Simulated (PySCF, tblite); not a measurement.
# C5H6ClN3: geometry, infrared bands and NMR shifts

Aim: predict the infrared bands and NMR shifts of C5H6ClN3 (`Clc1nncn1C1CC1`).

Computed with tblite 0.8.0 and PySCF 2.14.0, with density-fitted response routines of our own, on a single molecule in the gas phase. Atoms are numbered from 0 throughout.

**1. Starting geometry**

15 atoms, charge 0, multiplicity 1; geometry from: force field or distance geometry start.

Bonds of the start (Å): Cl0–C1 1.75, C1–N2 1.36, N2–N3 1.31, N3–C4 1.35, C4–N5 1.35, N5–C6 1.43, C6–C7 1.52, C7–C8 1.54, N5–C1 1.35, C8–C6 1.49, C4–H9 1.06, C6–H10 1.12, C7–H11 1.09, C7–H12 1.12, C8–H13 1.13, C8–H14 1.09.

**2. Relaxing the molecule with GFN2-xTB**

The job: settings as JSON, then the geometry in Å.

```
{"job": {"kind": "relax", "xc": "GFN2-xTB", "basis": "xTB"}, "charge": 0, "multiplicity": 1}
Cl     1.053800     2.966500    -0.710300
C      1.523800     1.312000    -0.370000
N      2.793000     0.865100    -0.162700
N      2.772100    -0.422600     0.063100
C      1.493000    -0.845700     0.039400
N      0.726700     0.229500    -0.237000
C     -0.694600     0.266100    -0.373300
C     -1.451900    -0.035900     0.914700
C     -1.536300    -0.967500    -0.306800
H      1.140100    -1.837600     0.187100
H     -1.072400     1.146800    -0.952800
H     -2.283500     0.632400     1.142600
H     -0.785900    -0.389900     1.740200
H     -2.560500    -0.941800    -0.781300
H     -1.121900    -1.969400    -0.214700
```

The run is started by

```
OMP_NUM_THREADS=1 python probes_run.py task.json out
```

This one command runs all jobs of the session in turn.

Log:

```text
step      E/eV     max force
  0    -735.85417    2.551
  1    -736.15439    1.386
  2    -736.25024    0.926
  3    -736.30323    0.496
  4    -736.31569    0.446
  5    -736.32962    0.247
  6    -736.33736    0.235
  7    -736.34345    0.213
  8    -736.34739    0.162
  9    -736.34995    0.114
 10    -736.35131    0.077
 11    -736.35236    0.083
 12    -736.35368    0.098
 13    -736.35536    0.137
 14    -736.35699    0.140
 15    -736.35821    0.076
 16    -736.35915    0.065
 17    -736.36002    0.090
 18    -736.36088    0.112
 19    -736.36174    0.093
 20    -736.36259    0.085
 21    -736.36335    0.075
 22    -736.36389    0.052
 23    -736.36427    0.044
 24    -736.36466    0.061
 25    -736.36520    0.075
 26    -736.36583    0.074
 27    -736.36634    0.055
 28    -736.36666    0.052
 29    -736.36689    0.046
 30    -736.36714    0.042
 31    -736.36738    0.035
 32    -736.36755    0.035
 33    -736.36767    0.036
 34    -736.36780    0.039
 35    -736.36796    0.034
 36    -736.36808    0.024
 37    -736.36816    0.021
 38    -736.36821    0.020
 39    -736.36825    0.019
 40    -736.36831    0.022
 41    -736.36837    0.025
 42    -736.36844    0.024
 43    -736.36851    0.026
 44    -736.36859    0.031
 45    -736.36869    0.033
 46    -736.36883    0.035
 47    -736.36901    0.041
 48    -736.36926    0.049
 49    -736.36961    0.067
 50    -736.37007    0.068
 51    -736.37064    0.077
 52    -736.37142    0.088
 53    -736.37260    0.097
 54    -736.37418    0.141
 55    -736.37596    0.152
 56    -736.37667    0.157
 57    -736.37727    0.205
 58    -736.37958    0.097
 59    -736.38061    0.090
 60    -736.38274    0.116
 61    -736.38398    0.085
 62    -736.38498    0.071
 63    -736.38540    0.059
 64    -736.38568    0.044
 65    -736.38598    0.031
 66    -736.38619    0.033
 67    -736.38632    0.026
 68    -736.38640    0.020
 69    -736.38644    0.015
 70    -736.38648    0.017
 71    -736.38650    0.013
 72    -736.38652    0.013
 73    -736.38653    0.009
```

The steps of the relaxation: (not every step is listed)

```
step  energy from step 0 (eV)  largest force (eV/Å)
   0                   0.0000                2.5507
   1                  -0.3002                1.3860
   2                  -0.3961                0.9262
   3                  -0.4491                0.4964
   4                  -0.4615                0.4460
   5                  -0.4755                0.2470
   6                  -0.4832                0.2355
   7                  -0.4893                0.2132
   8                  -0.4932                0.1623
  14                  -0.5028                0.1405
  20                  -0.5084                0.0852
  26                  -0.5117                0.0741
  32                  -0.5134                0.0348
  38                  -0.5140                0.0201
  44                  -0.5144                0.0308
  50                  -0.5159                0.0676
  56                  -0.5225                0.1574
  62                  -0.5308                0.0713
  68                  -0.5322                0.0197
  69                  -0.5323                0.0151
  70                  -0.5323                0.0171
  71                  -0.5323                0.0129
  72                  -0.5324                0.0129
  73                  -0.5324                0.0086
```

Close pairs (by a distance rule), those that changed most:

```
  bond  before (Å)  after (Å)  change (Å)
Cl0–C1       1.753      1.690      -0.064
 C1–N2       1.361      1.300      -0.061
C8–H13       1.129      1.079      -0.050
 N3–C4       1.347      1.299      -0.049
 C7–C8       1.539      1.498      -0.040
C7–H12       1.118      1.079      -0.039
C6–H10       1.120      1.083      -0.037
 N2–N3       1.308      1.339      +0.032
```

The end geometry stands in the next job.

**3. Vibrational analysis with GFN2-xTB**

The job: settings as JSON, then the geometry in Å.

```
{"job": {"kind": "ir", "xc": "GFN2-xTB", "basis": "xTB"}, "charge": 0, "multiplicity": 1}
Cl     1.126631     2.724189    -1.220379
C      1.597229     1.229565    -0.588098
N      2.818181     0.806489    -0.442930
N      2.751727    -0.419924     0.090803
C      1.500682    -0.723279     0.261468
N      0.694792     0.294882    -0.154611
C     -0.722601     0.393017    -0.152129
C     -1.505735    -0.227399     0.967215
C     -1.551167    -0.832772    -0.402730
H      1.149460    -1.646400     0.671808
H     -1.048830     1.341165    -0.560835
H     -2.372507     0.302192     1.329727
H     -0.957886    -0.746350     1.738503
H     -2.448813    -0.721308    -0.990431
H     -1.035577    -1.766080    -0.569294
```

Log:

```text
mode    cm-1     km/mol
  1      52.7      1.48
  2     140.8      3.81
  3     146.3      0.23
  4     243.8      0.20
  5     250.1      3.22
  6     421.7      0.42
  7     436.0      5.89
  8     483.5      1.39
  9     635.1     11.24
 10     661.1      1.45
 11     667.2      0.01
 12     797.1      0.85
 13     802.8      2.42
 14     856.2      0.03
 15     934.5     10.08
 16     975.3      6.90
 17     976.3      1.98
 18    1041.3     19.69
 19    1071.7      1.15
 20    1074.8      0.06
 21    1079.0      2.40
 22    1090.4     19.27
 23    1111.8     14.19
 24    1146.1      0.09
 25    1188.6      5.93
 26    1233.8     23.06
 27    1280.9     39.60
 28    1356.4      8.35
 29    1426.2     15.84
 30    1429.1      1.90
 31    1467.3      7.52
 32    1476.7     56.46
 33    1490.8    111.79
 34    3061.5      7.58
 35    3099.2      6.39
 36    3101.1     15.19
 37    3106.1      2.24
 38    3123.2     25.50
 39    3195.0      5.04
```

The strongest bands and the atoms that carry them (share of the mass-weighted mode):

```
cm⁻¹  km/mol                                   atoms
1041    19.7             H14 21 %, H12 20 %, C6 10 %
1090    19.3               C4 21 %, C1 21 %, H9 19 %
1234    23.1              H10 39 %, C1 13 %, C6 11 %
1281    39.6                        N5 28 %, C1 26 %
1426    15.8                        N5 39 %, C6 17 %
1477    56.5                                 C1 18 %
1491   111.8      C4 27 %, N3 13 %, N5 12 %, C6 11 %
3123    25.5  H11 28 %, H13 22 %, H12 21 %, H14 17 %
```

**4. NMR shieldings: PBE0/pcSseg-1**

The job, as its differences from that of step 3:

```diff
@@ -1,2 +1,2 @@
-{"job": {"kind": "ir", "xc": "GFN2-xTB", "basis": "xTB"}, "charge": 0, "multiplicity": 1}
+{"job": {"kind": "nmr", "xc": "PBE0", "basis": "pcSseg-1"}, "charge": 0, "multiplicity": 1}
 Cl     1.126631     2.724189    -1.220379
```

With the program's defaults for keys left out, this is: GIAO PBE0/pcSseg-1 NMR shielding, non-relativistic, gas phase.

Log:

```text
coarse grid: 13960 points
cycle   1  E = -817.7815190147  dE =  1.988e+00  |g| = 5.566e-01  |ddm| = 3.754e+00
cycle   2  E = -817.6085241770  dE =  1.730e-01  |g| = 1.065e+00  |ddm| = 1.417e+00
cycle   3  E = -817.8557450069  dE = -2.472e-01  |g| = 1.213e-01  |ddm| = 9.477e-01
cycle   4  E = -817.8579821715  dE = -2.237e-03  |g| = 6.552e-02  |ddm| = 1.332e-01
cycle   5  E = -817.8589511060  dE = -9.689e-04  |g| = 1.453e-02  |ddm| = 6.789e-02
cycle   6  E = -817.8589926436  dE = -4.154e-05  |g| = 6.327e-03  |ddm| = 1.732e-02
cycle   7  E = -817.8590022473  dE = -9.604e-06  |g| = 7.605e-04  |ddm| = 5.547e-03
final grid: 133000 points
cycle   8  E = -817.9079889078  dE = -5.346e-05  |g| = 7.504e-03  |ddm| = 3.382e-02
cycle   9  E = -817.9079854502  dE =  3.458e-06  |g| = 8.408e-03  |ddm| = 1.427e-02
cycle  10  E = -817.9080021326  dE = -1.668e-05  |g| = 1.181e-03  |ddm| = 7.618e-03
cycle  11  E = -817.9080023675  dE = -2.349e-07  |g| = 4.893e-04  |ddm| = 1.190e-03
cycle  12  E = -817.9080024154  dE = -4.788e-08  |g| = 1.568e-04  |ddm| = 4.967e-04
cycle  13  E = -817.9080024199  dE = -4.535e-09  |g| = 5.957e-05  |ddm| = 1.536e-04
cycle  14  E = -817.9080024206  dE = -7.201e-10  |g| = 1.295e-05  |ddm| = 5.284e-05
converged SCF energy = -817.9080024206

GIAO shielding tensors (ppm)
atom      isotropic    diamagn.    paramagn.     s11        s22        s33       span
  0 Cl     787.615    1145.580    -357.964    563.624    794.111   1005.111    441.487
  1 C       37.227     249.063    -211.836    -51.625     70.629     92.677    144.302
  2 N      -90.796     327.151    -417.947   -327.578   -109.208    164.398    491.976
  3 N      -99.365     327.973    -427.338   -361.766   -127.271    190.942    552.708
  4 C       47.048     251.190    -204.142    -43.179     65.820    118.503    161.682
  5 N       61.439     331.520    -270.081    -35.611     68.891    151.037    186.648
  6 C      159.232     244.982     -85.750    122.076    142.355    213.266     91.190
  7 C      174.824     252.937     -78.113    140.473    174.476    209.524     69.051
  8 C      174.931     252.971     -78.040    140.777    174.438    209.577     68.800
  9 H       24.244      31.386      -7.141     20.314     22.935     29.485      9.171
 10 H       28.159      30.696      -2.538     19.438     29.907     35.132     15.694
 11 H       30.532      30.140       0.392     24.631     26.280     40.684     16.053
 12 H       30.808      31.569      -0.761     24.971     29.068     38.385     13.414
 13 H       30.529      30.136       0.393     24.612     26.291     40.685     16.073
 14 H       30.791      31.576      -0.785     24.939     29.052     38.381     13.442
```

Wall time 28 s (1 thread of Intel Xeon Platinum 8488C, shared host); peak memory 0.83 GiB.

The references, computed at this level on geometries of the same kind, shield at (ppm): 1H TMS 31.72, 13C TMS 186.9, 15N NH3 267.7, 35Cl HCl 950. Their shielding less the atom's gives the shift. The references are single molecules in the gas phase, so shifts against H2O, NH3 or PH3 are not on the usual liquid scales. Atoms listed in one row are averaged.

```
   atoms                                              environment  σ (ppm)  δ (ppm)  δ scaled to CDCl3
      C1                         aromatic carbon bearing chlorine     37.2    149.7              144.2
      C4                 aromatic CH between two ring heteroatoms     47.0    139.9              134.6
      C6                               three-membered-ring carbon    159.2     27.7               25.1
  C7, C8                               three-membered-ring carbon    174.9     12.0                9.8
      H9  hydrogen on an aromatic CH between two ring heteroatoms    24.24     7.47               7.15
     H10                 hydrogen on a three-membered-ring carbon    28.16     3.56               3.46
H11, H13                 hydrogen on a three-membered-ring carbon    30.53     1.19               1.22
H12, H14                 hydrogen on a three-membered-ring carbon    30.80     0.92               0.97
     Cl0                                     chlorine bonded to C      788      162                  –
      N3                       pyridine-type nitrogen of an azole    -99.4    367.1                  –
      N2                       pyridine-type nitrogen of an azole    -90.8    358.5                  –
      N5                               pyrrole-type ring nitrogen     61.4    206.3                  –
```

The scaled column applies a straight-line fit of computed shieldings to shifts measured in CDCl3, with any fitted terms for Cl, Br or S neighbours (root-mean-square error 0.16 ppm for H, 1.9 ppm for C).

The run also stored atomic charges by several schemes (e):

```
 atoms  Mulliken    IAO  Hirshfeld  ESP fit
   Cl0     -0.04   0.04       0.02    -0.05
    C1      0.43   0.12       0.09     0.09
    N2     -0.27  -0.22      -0.17    -0.24
    N3     -0.25  -0.20      -0.16    -0.37
    C4      0.28   0.01       0.04     0.08
    N5     -0.61  -0.09      -0.01     0.48
    C6      0.02  -0.04       0.01    -0.58
C7, C8     -0.20  -0.29      -0.08    -0.24
```

Mayer bond orders: Cl0–C1 1.04, C1–N2 1.57, N2–N3 1.22, N3–C4 1.63, C4–N5 1.14, N5–C6 0.85, C6–C7 0.95, C7–C8 0.96, N5–C1 1.12, C8–C6 0.95.

Ring of atoms C1, N2, N3, C4, N5: NICS(0) -11.3, NICS(1) -10.8, NICS(1)zz -27.2 ppm.

Ring of atoms C6, C7, C8: NICS(0) -40.3, NICS(1) -7.3, NICS(1)zz -21.6 ppm.

In rings of three or four atoms NICS is ruled by the nearby σ bonds, so it says little on aromaticity.

**5. Results**

| quantity | value |
| --- | --- |
| strongest single infrared mode (GFN2-xTB) | 1491 cm⁻¹, 112 km/mol |
| zero-point energy (GFN2-xTB) | 68.8 kcal/mol |
| 13C shifts against TMS (PBE0/pcSseg-1) | 149.7, 139.9, 27.7, 12.0 ppm |
| 1H shifts against TMS (PBE0/pcSseg-1) | 7.47, 3.56, 1.19, 0.92 ppm |
| 35Cl shifts against HCl (PBE0/pcSseg-1) | 162 ppm |
| 15N shifts against NH3 (PBE0/pcSseg-1) | 367.1, 358.5, 206.3 ppm |

Over 73 steps the energy fell by 0.532 eV; of the bonded pairs, Cl0–C1 changed most, 1.753 to 1.690 Å. No mode is imaginary among the 39: a minimum at this level. The strongest single mode, at 1491 cm⁻¹, has its largest shares on C4, N3, N5 and C6 (the list is cut at 4 atoms). Unscaled tight-binding wavenumbers are off by several per cent, some by more. Its intensities can rank the bands wrongly. At PBE0/pcSseg-1: Shielding is most anisotropic at N3 (span 553 ppm, paramagnetic term -427 ppm). NICS(1)zz of -27 ppm above the planar ring from C1 marks a diatropic (aromatic) ring current.
